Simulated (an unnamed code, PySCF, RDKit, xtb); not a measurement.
# CH4AuInO: a search for the lowest isomer

Only the formula CH4AuInO is given. Aim: find the structure of lowest free energy at 298.15 K, then its properties.

Plan: many cheap relaxations first (GFN2-xTB), then density-functional screening, relaxation at PBE0-D3(BJ)/def2-SVP, vibrations and a final energy. The numbers are computed, not measured.

10 further runs of the same task are left out: 10 set aside as unsound or not needed.

## Step 1: Drawing up candidates

All bonding patterns within simple valence rules are listed by program: one Lewis structure each, at most two rings and one unusual centre or charged pair. O–O, O–halogen and N–halogen bonds and N–N–N chains are not drawn. That gives 34 candidates.

c036 [CH3][In]1[OH+][Au-]1; c083 [InH3-]/[O+]=[CH]\[Au]; c101 [Au][C@@H]1[OH+][InH2-]1; c121 [CH3][In]([OH])[Au]; c176 [CH3][In+][Au-][OH]; c299 O[CH2][In+][AuH-]; c314 O[CH+][Au-][InH2]; c316 [InH3-]/[O+]=[CH]/[Au]; c337 [InH2][C@@H]1[OH+][Au-]1; c369 C[O][Au-][InH+]; c377 [CH2+][Au-][InH][OH]; c415 [OH][Au-][CH+][InH2]; c418 C[O][In+][AuH-]; c438 [AuH-][O+]1[CH2][InH]1; c542 [Au][O+]1[CH2][InH2-]1; c561 C[O+]1[InH][Au-]1; c597 [CH2]1[InH][OH+][Au-]1; c606 C=[O+][InH2-][Au]; c651 [CH2+][Au-][O][InH2]; c676 [InH2][O][CH2][Au]; c696 C=[O+][Au-][InH2]; c734 [CH2]1[OH+][Au-][InH]1; c754 C[O][InH][Au]; c818 [OH][InH][CH2][Au]; c835 [InH2]/[CH]=[O+]\[AuH-]; c840 O[C@H]([InH2])[Au]; c870 [InH2][CH2][O][Au]; c875 [CH3][Au-][In+][OH]; c878 O[CH2][InH][Au]; c917 [InH2][O+]1[CH2][Au-]1; c934 [CH3][InH][O][Au]; c946 [InH2]/[CH]=[O+]/[AuH-]; c947 [Au][In@@H-]1[CH2][OH+]1; c999 O[CH2][Au-][InH+].

Candidates are built by distance geometry, with a force field where one applies, in up to four conformers (letters a to d). 10 starts with atoms placed at random are added, to find patterns that the rules miss.

## Step 2: First filter: tight binding

All 49 starts are relaxed the same way. One of them, c177 (atoms placed at random), in full:

Input file start.xyz:

```xyz
8
c177
C     -0.507580     0.882950     0.900310
Au    -0.496340     1.894050    -0.847930
In     0.704400    -1.896280    -1.250010
O      0.066030    -0.417360     1.742110
H     -0.564640    -0.450080    -0.353640
H      1.001630    -0.451220     0.046100
H     -0.639980     1.756350     0.575100
H      0.755420     1.942350     0.335950
```

Command:

```
$ xtb start.xyz --gfn 2 --opt
```

What it wrote, cut to the lines that bear on the results:

```text
* xtb version 6.7.1
[...]
          :  # basis functions                  32          :
[...]
          :  # electrons                        28          :
[...]
          :  Hamiltonian                  GFN2-xTB          :
[...]
          :  net charge                          0          :
          :  unpaired electrons                  0          :
[...]
   *** convergence criteria satisfied after 17 iterations ***
[...]
   *** GEOMETRY OPTIMIZATION CONVERGED AFTER 66 ITERATIONS ***
[...]
   *** convergence criteria satisfied after 3 iterations ***
[...]
         ::                     SUMMARY                     ::
         :::::::::::::::::::::::::::::::::::::::::::::::::::::
         :: total energy             -13.361789643597 Eh    ::
         :: gradient norm              0.000304466774 Eh/a0 ::
         :: HOMO-LUMO gap              2.611916626619 eV    ::
         ::.................................................::
         :: SCC energy               -13.429943553070 Eh    ::
         :: -> isotropic ES            0.052408369374 Eh    ::
         :: -> anisotropic ES          0.005552661384 Eh    ::
         :: -> anisotropic XC          0.001106553425 Eh    ::
         :: -> dispersion             -0.008703913639 Eh    ::
         :: repulsion energy           0.068153909473 Eh    ::
         :: add. restraining           0.000000000000 Eh    ::
         :: total charge               0.000000000000 e     ::
         :::::::::::::::::::::::::::::::::::::::::::::::::::::
[...]
        14        2.0000           -0.3696948             -10.0599 (HOMO)
        15                         -0.2737087              -7.4480 (LUMO)
[...]
     #   Z          covCN         q      C6AA      α(0)
     1   6 C        3.573     0.130    19.168     6.366
     2  79 Au       2.832     0.363   265.498    31.213
     3  49 In       0.869     0.468   509.438    59.212
     4   8 O        1.543    -0.397    20.871     6.163
     5   1 H        0.925     0.046     2.367     2.406
     6   1 H        0.939    -0.360    36.416     9.435
     7   1 H        0.925     0.046     2.365     2.405
     8   1 H        0.927    -0.297    21.957     7.327
[...]
     #   Z sym  total        # sym  WBO       # sym  WBO       # sym  WBO
 ---------------------------------------------------------------------------
     1   6 C    3.943 --     4 O    1.400     7 H    0.961     5 H    0.961
                             2 Au   0.519
     2  79 Au   1.907 --     8 H    0.653     1 C    0.519     6 H    0.510
                             4 O    0.147
     3  49 In   1.001 --     4 O    0.565     6 H    0.245
     4   8 O    2.211 --     1 C    1.400     3 In   0.565     2 Au   0.147
     5   1 H    0.998 --     1 C    0.961
     6   1 H    0.870 --     2 Au   0.510     3 In   0.245     8 H    0.104
     7   1 H    0.998 --     1 C    0.961
     8   1 H    0.912 --     2 Au   0.653     6 H    0.104
 ---------------------------------------------------------------------------
[...]
molecular dipole:
                 x           y           z       tot (Debye)
 q only:       -0.063      -1.578      -0.383
   full:       -0.084      -1.654      -0.392       4.326
molecular quadrupole (traceless):
[...]
          | TOTAL ENERGY              -13.361789643597 Eh   |
          | GRADIENT NORM               0.000304466774 Eh/α |
          | HOMO-LUMO GAP               2.611916626619 eV   |
           -------------------------------------------------
[...]
```

## Step 3: What the search left

46 of the 49 relaxations converged; 10 ended on a minimum already found. 36 distinct structures remain, the lowest 22 here:

| label | start | SMILES after | spin | energy (kcal/mol) | note |
| --- | --- | --- | --- | --- | --- |
| c917a | drawn | [CH3][O]1[In][AuH]1 ‡ | singlet | 0.0 | bonds changed |
| c835a | drawn | [CH3][O]1[In][AuH]1 ‡ | singlet | 1.3 | bonds changed |
| c591 | random and drawn | [CH3][Au]1[OH][In]1 ‡ | singlet | 16.1 |  |
| c121a | drawn | [CH3][Au].[OH][In] ‡ | singlet | 28.7 | loosely bound |
| c518 | random | [CH2]1[OH][In][AuH]1 ‡ | singlet | 36.5 |  |
| c177 | random | [In][O][CH2][AuH2] ‡ | singlet | 37.9 |  |
| c121b | drawn | [CH3][In]([OH])[Au] | singlet | 40.4 |  |
| c036b | drawn | [CH3][In]([OH])[Au] | singlet | 41.8 | bonds changed |
| c878a | drawn and random | [CH2]1[OH][AuH][In]1 ‡ | singlet | 45.8 | bonds changed |
| c337a | drawn | [CH2]1[OH][AuH][In]1 ‡ | singlet | 45.8 | bonds changed |
| c754a | drawn | C[O][InH][Au] | singlet | 48.5 |  |
| c299a | drawn | [AuH][In]1[CH2][OH]1 ‡ | singlet | 54.5 | bonds changed |
| c514 | random | [OH][CH]1[H][AuH][In]1 ‡ | singlet | 56.4 |  |
| c676a | drawn | [CH2]1[O][In][Au]1.[H][H] ‡ | singlet | 60.5 | fell apart |
| c955 | random | [CH]1[O][In][AuH]1.[H][H] ‡ | singlet | 60.9 | fell apart |
| c999a | drawn | [H].[OH][CH2][Au][In] ‡ | singlet | 61.7 | loosely bound |
| c947a | drawn | [OH][CH2][InH][Au] ‡ | singlet | 73.2 |  |
| c734a | drawn | O[CH2][InH][Au] | singlet | 73.3 | bonds changed |
| c377a | drawn | [CH2]1[In][Au]1.[OH2] ‡ | singlet | 73.4 | loosely bound |
| c606a | drawn | [CH2][O][InH2][Au] ‡ | singlet | 75.3 |  |
| c946a | drawn | [AuH][O]1[CH][In]1.[H][H] ‡ | singlet | 77.1 | fell apart |
| c311 | random | [C]1[O][In][AuH2]1.[H][H] ‡ | singlet | 78.5 | fell apart |

‡ marks the bonded skeleton alone, with all bonds drawn single: no Lewis structure was assigned that passes a check against the bond lengths.

## Step 4: Second filter: single points

A choice of the minima (the low ones first, few conformers of a pattern, up to a cap) and the lowest that fell apart get a single point at r2SCAN-D4/def2-SVP on the tight-binding geometry. The lowest singlets are also tried as triplets at the same geometry (label ending in t). The first, c917a:

Input file input.yaml:

```yaml
crystal:
  periodic: [false, false, false]
  atoms:
    - {symbol: C, position_ang: [-0.093212, -0.260555, 0.043092]}
    - {symbol: Au, position_ang: [-2.862715, -1.133178, 1.164798]}
    - {symbol: In, position_ang: [-2.264882, 1.598637, 1.917958]}
    - {symbol: O, position_ang: [-1.179379, 0.202484, 0.797889]}
    - {symbol: H, position_ang: [-4.035369, -1.885567, 1.490438]}
    - {symbol: H, position_ang: [-0.417090, -0.550108, -0.962266]}
    - {symbol: H, position_ang: [0.662130, 0.527131, -0.047239]}
    - {symbol: H, position_ang: [0.367532, -1.131262, 0.523085]}
basis:
  gaussian: {orbitals: def2-SVP}
hamiltonian: {xc: {name: r2SCAN}, dispersion: d4}
scf: {lower_state_search: "off"}
```

Command:

```
$ dft run input.yaml --threads 2 --pin off --max-ram 4350MiB --events-out events.jsonl --progress --plain --runs-dir runs
```

What it wrote, cut to the lines that bear on the results:

```text
Warning: RAYON_NUM_THREADS=2 ignored (pool sized by the plan → 2); use --threads N
Functional definition: r2SCAN
  name "r2SCAN"
[...]
1169 factors; their error is unknown
[...]
mean field -12017.20155138 eV, -441.6240114614 hartree, gradient 5.5e-6 eV, S^2 0.000000; 0 other end points of the search recorded, 0 dependent functions left out
reference -12017.20156518 eV, -441.6240119686 hartree; 29, 29 occupied and 77, 77 virtual orbitals, 1169 factors
Total energy: -12017.24890754 eV, -441.6257517684 hartree
Checks for a lower state left out: stability, starts, cluster_reference, orbital_swaps, neighbouring_geometries, increment
```

It took 2.5 s on 2 threads of Intel Xeon at 2.70GHz, shared host.

Relative energies in kcal/mol, each column from its lowest structure that stays in one piece:

| label | SMILES | spin | GFN2-xTB | r2SCAN-D4/def2-SVP |
| --- | --- | --- | --- | --- |
| c591 | [CH3][Au]1[OH][In]1 ‡ | singlet | 16.1 | 0.0 |
| c917a | [CH3][O]1[In][AuH]1 ‡ | singlet | 0.0 | 13.2 |
| c835a | [CH3][O]1[In][AuH]1 ‡ | singlet | 1.3 | 13.5 |
| c121a | [CH3][Au].[OH][In] ‡ | singlet | 28.7 | 32.2 |
| c518 | [CH2]1[OH][In][AuH]1 ‡ | singlet | 36.5 | 33.3 |
| c676a | [CH2]1[O][In][Au]1.[H][H] ‡ | singlet | 60.5 | 37.8 |
| c177 | [In][O][CH2][AuH2] ‡ | singlet | 37.9 | 49.8 |
| c591t | [CH3][Au]1[OH][In]1 ‡ | triplet | – | 79.6 |
| c917at | [CH3][O]1[In][AuH]1 ‡ | triplet | – | 92.4 |

‡ marks the bonded skeleton alone, with all bonds drawn single: no Lewis structure was assigned that passes a check against the bond lengths.

## Step 5: Refinement at PBE0-D3(BJ)/def2-SVP

3 candidates are relaxed at PBE0-D3(BJ)/def2-SVP (chosen among the lowest in one piece). The first, c591:

Input file input.yaml:

```yaml
crystal:
  periodic: [false, false, false]
  atoms:
    - {symbol: C, position_ang: [0.067001, -0.956215, 1.904296]}
    - {symbol: Au, position_ang: [0.300416, 0.379470, 0.425533]}
    - {symbol: In, position_ang: [-0.412132, 0.104313, -2.386617]}
    - {symbol: O, position_ang: [0.462182, 1.660689, -1.295853]}
    - {symbol: H, position_ang: [0.851105, 2.513086, -1.102356]}
    - {symbol: H, position_ang: [0.298788, -1.967969, 1.583263]}
    - {symbol: H, position_ang: [0.711517, -0.746101, 2.750444]}
    - {symbol: H, position_ang: [-0.948837, -0.976452, 2.285450]}
basis:
  gaussian:
    orbitals: def2-SVP
hamiltonian:
  xc: pbe0
  dispersion: d3bj
scf:
  lower_state_search: off
relax:
  f_tol: 0.003
```

Command:

```
$ dft run input.yaml --threads 2 --pin off --max-ram 4350MiB --events-out events.jsonl --progress --plain --runs-dir runs
```

What it wrote, cut to the lines that bear on the results:

```text
Warning: RAYON_NUM_THREADS=2 ignored (pool sized by the plan → 2); use --threads N
[...]
Functional definition: PBE0
  name "PBE0"
[...]
1260 factors; integrals over basis functions are off by at most 2.9e-4 eV
[...]
mean field -12012.13867117 eV, -441.4379540456 hartree, gradient 4.8e-6 eV, S^2 0.000000; 0 other end points of the search recorded, 0 dependent functions left out
[...]
reference -12012.13870377 eV, -441.4379552433 hartree; 29, 29 occupied and 77, 77 virtual orbitals, 1260 factors
relax step   1: F+E_penalty+E_count = -12012.30351626 eV  Δ(F+E_penalty+E_count) = +0.000e0 eV  max|allowed force component| = 6.350e-1 eV/Å  Δτ_max = 0.0000 Å  (17 SCF iters, accepted)
[...]
relax step   8: F+E_penalty+E_count = -12012.37501472 eV  Δ(F+E_penalty+E_count) = -5.843e-4 eV  max|allowed force component| = 8.351e-2 eV/Å  Δτ_max = 0.0050 Å  (14 SCF iters, accepted)
[...]
Total energy: -12012.38100103 eV, -441.4468595034 hartree
Atom 0 at     0.062053    -0.971643     1.917022 Å, force    -0.000055     0.000199    -0.000277 eV/Å
Atom 1 at     0.230823     0.418978     0.465432 Å, force     0.000126     0.000154     0.000165 eV/Å
Atom 2 at    -0.497796     0.181053    -2.362495 Å, force    -0.000058     0.000081     0.000123 eV/Å
Atom 3 at     0.295488     1.813952    -1.180101 Å, force    -0.000450    -0.000696    -0.000157 eV/Å
Atom 4 at     1.140461     2.267020    -1.285084 Å, force     0.000479     0.000446     0.000085 eV/Å
Atom 5 at     0.489726    -1.937213     1.602855 Å, force    -0.000148     0.000100     0.000166 eV/Å
Atom 6 at     0.603186    -0.631931     2.816428 Å, force    -0.000187    -0.000125    -0.000196 eV/Å
Atom 7 at    -0.993900    -1.129394     2.190103 Å, force     0.000293    -0.000159     0.000090 eV/Å
Dipole moment:     0.098884     0.088869    -0.729894 e Å
Checks for a lower state left out: stability, starts, cluster_reference, orbital_swaps, neighbouring_geometries, increment
```

Wall time 85 s (2 threads of Intel Xeon at 2.70GHz, shared host).

Energy change by step (eV): 0.0000, -0.0442, -0.0501, -0.0510, 0.0998, -0.0689, -0.0709, -0.0715, -0.0726, -0.0714, -0.0762, -0.0763, -0.0730, -0.0770, -0.0770, -0.0771, -0.0771, -0.0772, -0.0773, -0.0773, -0.0774, -0.0774, -0.0774, -0.0774, -0.0774, -0.0775, -0.0775, -0.0775.

After the run. Bond lengths: C1–Au2 2.017 Å, Au2–In3 2.930 Å, Au2–O4 2.158 Å, In3–O4 2.166 Å, O4–H5 0.965 Å, C1–H6 1.102 Å, C1–H7 1.103 Å, C1–H8 1.102 Å. Some angles: C1–Au2–In3 128.2°, C1–Au2–O4 175.4°, In3–Au2–O4 47.5°, Au2–In3–O4 47.2°, Au2–O4–In3 85.3°, Au2–C1–H6 111.5°, Au2–C1–H7 109.5°, Au2–C1–H8 110.9°, Au2–O4–H5 114.4°, In3–O4–H5 128.0°.

## Step 6: Ranking at PBE0-D3(BJ)/def2-SVP

| label | spin | r2SCAN-D4/def2-SVP (kcal/mol) | PBE0-D3(BJ)/def2-SVP, relaxed (kcal/mol) | time | note |
| --- | --- | --- | --- | --- | --- |
| c591 | singlet | 0.0 | 0.0 | 85 s |  |
| c917a | singlet | 13.2 | 9.8 | 30 s |  |
| c835a | singlet | 13.5 | 9.8 | 98 s | same minimum as c917a |

c591: Bond lengths: C1–Au2 2.017 Å, Au2–In3 2.930 Å, Au2–O4 2.158 Å, In3–O4 2.166 Å, O4–H5 0.965 Å, C1–H6 1.102 Å, C1–H7 1.103 Å, C1–H8 1.102 Å. Some angles: C1–Au2–In3 128.2°, C1–Au2–O4 175.4°, In3–Au2–O4 47.5°, Au2–In3–O4 47.2°, Au2–O4–In3 85.3°, Au2–C1–H6 111.5°, Au2–C1–H7 109.5°, Au2–C1–H8 110.9°, Au2–O4–H5 114.4°, In3–O4–H5 128.0°.

c917a: Bond lengths: Au2–In3 2.957 Å, C1–O4 1.396 Å, Au2–O4 2.151 Å, In3–O4 2.147 Å, Au2–H5 1.562 Å, C1–H6 1.105 Å, C1–H7 1.105 Å, C1–H8 1.105 Å. Some angles: Au2–In3–O4 46.6°, In3–Au2–O4 46.5°, C1–O4–Au2 125.6°, C1–O4–In3 147.4°, Au2–O4–In3 86.9°, In3–Au2–H5 126.9°, O4–Au2–H5 173.3°, O4–C1–H6 111.6°, O4–C1–H7 110.9°, O4–C1–H8 111.6°.

c835a: Bond lengths: Au2–In3 2.957 Å, C1–O4 1.396 Å, Au2–O4 2.151 Å, In3–O4 2.147 Å, Au2–H5 1.562 Å, C1–H6 1.105 Å, C1–H7 1.105 Å, C1–H8 1.105 Å. Some angles: Au2–In3–O4 46.6°, In3–Au2–O4 46.5°, C1–O4–Au2 125.6°, C1–O4–In3 147.5°, Au2–O4–In3 86.9°, In3–Au2–H5 126.9°, O4–Au2–H5 173.3°, O4–C1–H6 111.6°, O4–C1–H7 110.9°, O4–C1–H8 111.6°.

## Step 7: Are they minima? Harmonic frequencies

The lowest few in one piece go on as finalists. Harmonic vibrations at PBE0-D3(BJ)/def2-SVP test each finalist and give the zero-point energy and the thermal terms. The first, c591:

Input file input.yaml:

```yaml
crystal:
  periodic: [false, false, false]
  atoms:
    - {symbol: C, position_ang: [0.062053, -0.971643, 1.917022]}
    - {symbol: Au, position_ang: [0.230823, 0.418978, 0.465432]}
    - {symbol: In, position_ang: [-0.497796, 0.181053, -2.362495]}
    - {symbol: O, position_ang: [0.295488, 1.813952, -1.180101]}
    - {symbol: H, position_ang: [1.140461, 2.267020, -1.285084]}
    - {symbol: H, position_ang: [0.489726, -1.937213, 1.602855]}
    - {symbol: H, position_ang: [0.603186, -0.631931, 2.816428]}
    - {symbol: H, position_ang: [-0.993900, -1.129394, 2.190103]}
basis:
  gaussian:
    orbitals: def2-SVP
scf:
  lower_state_search: off
hamiltonian:
  xc: pbe0
  dispersion: d3bj
phonons: {}
```

Command:

```
$ dft run input.yaml --threads 2 --pin off --max-ram 4350MiB --events-out events.jsonl --progress --plain --runs-dir runs
```

What it wrote, cut to the lines that bear on the results:

```text
Warning: RAYON_NUM_THREADS=2 ignored (pool sized by the plan → 2); use --threads N
Functional definition: PBE0
  name "PBE0"
[...]
1259 factors; integrals over basis functions are off by at most 3.7e-4 eV
[...]
mean field -12012.21596639 eV, -441.4407945924 hartree, gradient 4.0e-6 eV, S^2 0.000000; 0 other end points of the search recorded, 0 dependent functions left out
[...]
reference -12012.21599935 eV, -441.4407958038 hartree; 29, 29 occupied and 77, 77 virtual orbitals, 1259 factors
[...]
1259 factors; integrals over basis functions are off by at most 3.7e-4 eV
mean field -12012.21580981 eV, -441.4407888384 hartree, gradient 1.2e-6 eV, S^2 0.000000; 0 other end points of the search recorded, 0 dependent functions left out
[...]
reference -12012.21584278 eV, -441.4407900497 hartree; 29, 29 occupied and 77, 77 virtual orbitals, 1259 factors
[...]
Atom 1 at     0.230823     0.418978     0.465432 Å, force     0.000124     0.000152     0.000165 eV/Å
Atom 2 at    -0.497796     0.181053    -2.362495 Å, force    -0.000060     0.000079     0.000116 eV/Å
Atom 3 at     0.295488     1.813952    -1.180101 Å, force    -0.000466    -0.000703    -0.000148 eV/Å
Atom 4 at     1.140461     2.267020    -1.285084 Å, force     0.000498     0.000454     0.000083 eV/Å
Atom 5 at     0.489726    -1.937213     1.602855 Å, force    -0.000153     0.000113     0.000166 eV/Å
Atom 6 at     0.603186    -0.631931     2.816428 Å, force    -0.000191    -0.000125    -0.000200 eV/Å
Atom 7 at    -0.993900    -1.129394     2.190103 Å, force     0.000286    -0.000162     0.000096 eV/Å
Dipole moment:     0.098884     0.088869    -0.729894 e Å
Vibrations: 33.74 70.63 138.74 162.79 332.04 352.79 463.12 587.11 671.37 793.06 802.43 1226.71 1429.92 1434.55 3038.49 3138.96 3148.42 3884.13 cm⁻¹, zero-point energy 1.345786 eV
Checks for a lower state left out: stability, starts, cluster_reference, orbital_swaps, neighbouring_geometries, increment
```

Run time: 2.2 min. Hardware: 2 threads of Intel Xeon at 2.70GHz, shared host.

## Step 8: Zero-point energy and free-energy terms

At 298.15 K and 1 atm, ideal gas, rigid rotor and harmonic oscillator:

| label | SMILES | spin | point group | lowest mode (cm⁻¹) | zero-point (kcal/mol) | G − E (kcal/mol) |
| --- | --- | --- | --- | --- | --- | --- |
| c591 | [CH3][Au]1[OH][In]1 ‡ | singlet | C1 | 34 | 31.0 | 8.3 |
| c917a | [CH3][O]1[In][AuH]1 ‡ | singlet | Cs | 32 | 31.0 | 8.4 |

Chiral structures get −RT ln 2 for their mirror image.

‡ marks the bonded skeleton alone, with all bonds drawn single: no Lewis structure was assigned that passes a check against the bond lengths.

## Step 9: Energies at the top level

Single points at CCSD(T)/def2-SVP + MP2/def2-TZVPP - MP2/def2-SVP on the refined geometries decide the order.

c591, CCSD(T)/def2-SVP:

input.yaml, as its differences from that of step 7:

```diff
@@ -14,7 +14,4 @@
     orbitals: def2-SVP
-scf:
-  lower_state_search: off
-hamiltonian:
-  xc: pbe0
-  dispersion: d3bj
-phonons: {}
+correlation:
+  method: ccsd_t
+  frozen_orbitals: {Au: 0, In: 4, O: 1, C: 1, H: 0}
```

Command:

```
$ dft run input.yaml --threads 2 --pin off --max-ram 4350MiB --events-out events.jsonl --progress --plain --runs-dir runs
```

What it wrote, cut to the lines that bear on the results:

```text
Warning: RAYON_NUM_THREADS=2 ignored (pool sized by the plan → 2); use --threads N
Functional definition: HF
  name "HF"
[...]
1150 factors; integrals over basis functions are off by at most 1.0e-3 eV
[...]
mean field -11945.87743750 eV, -439.0028986215 hartree, gradient 2.8e-6 eV, S^2 0.000000; 1 other end points of the search recorded, 0 dependent functions left out
6 core orbitals not correlated, not the lowest: weight in the atoms' cores, before any rotation towards them, 1.000 or more for the frozen orbitals, at most 0.000 for the correlated occupied ones
reference -11945.87743750 eV, -439.0028986215 hartree; 23, 23 occupied and 77, 77 virtual orbitals, 1150 factors
second order -22.08174322 eV of doubles, -0.00000000 eV of singles
cycle   1  -20.96695700 eV  change     1.1e0 eV  update   1.6e-1
[...]
cycle  12  -21.90182591 eV  change   -1.4e-5 eV  update   6.9e-6
perturbative correction -0.67450041 eV, -0.0247874327 hartree
Total energy: -11968.45376382 eV, -439.8325633109 hartree
```

Run time: 26 s. Hardware: 2 threads of Intel Xeon at 2.70GHz, shared host.

## Step 10: c591 at MP2/def2-TZVPP

input.yaml, as its differences from that of step 9:

```diff
@@ -12,6 +12,3 @@
 basis:
-  gaussian:
-    orbitals: def2-SVP
-correlation:
-  method: ccsd_t
-  frozen_orbitals: {Au: 0, In: 4, O: 1, C: 1, H: 0}
+  gaussian: {orbitals: def2-TZVPP}
+correlation: {method: mp2, frozen_orbitals: {Au: 0, In: 4, O: 1, C: 1, H: 0}}
```

Command:

```
$ dft run input.yaml --threads 2 --pin off --max-ram 4350MiB --events-out events.jsonl --progress --plain --runs-dir runs
```

What it wrote:

```text
Warning: RAYON_NUM_THREADS=2 ignored (pool sized by the plan → 2); use --threads N
Functional definition: HF
  name "HF"
  exchange = exact_x
  correlation = 0
1577 factors; integrals over basis functions are off by at most 1.2e-3 eV
mean field evaluation 1: about -11944.8164 eV, gradient 4.7e1 eV
mean field evaluation 2: about -11945.1179 eV, gradient 4.7e1 eV
mean field evaluation 4: about -11949.9784 eV, gradient 4.3e0 eV
mean field evaluation 8: about -11950.0751 eV, gradient 6.1e-1 eV
mean field evaluation 16: about -11950.0776 eV, gradient 2.4e-6 eV
mean field -11950.07764280 eV, -439.1572533192 hartree, gradient 2.4e-6 eV, S^2 0.000000; 0 other end points of the search recorded, 0 dependent functions left out
6 core orbitals not correlated, not the lowest: weight in the atoms' cores, before any rotation towards them, 1.000 or more for the frozen orbitals, at most 0.000 for the correlated occupied ones
reference -11950.07764280 eV, -439.1572533192 hartree; 23, 23 occupied and 195, 195 virtual orbitals, 1577 factors
second order -37.19561596 eV of doubles, -0.00000000 eV of singles
Total energy: -11987.27325875 eV, -440.5241669935 hartree
```

It took 7.2 s on 2 threads of Intel Xeon at 2.70GHz, shared host.

(Continued in part 2 of 2.)
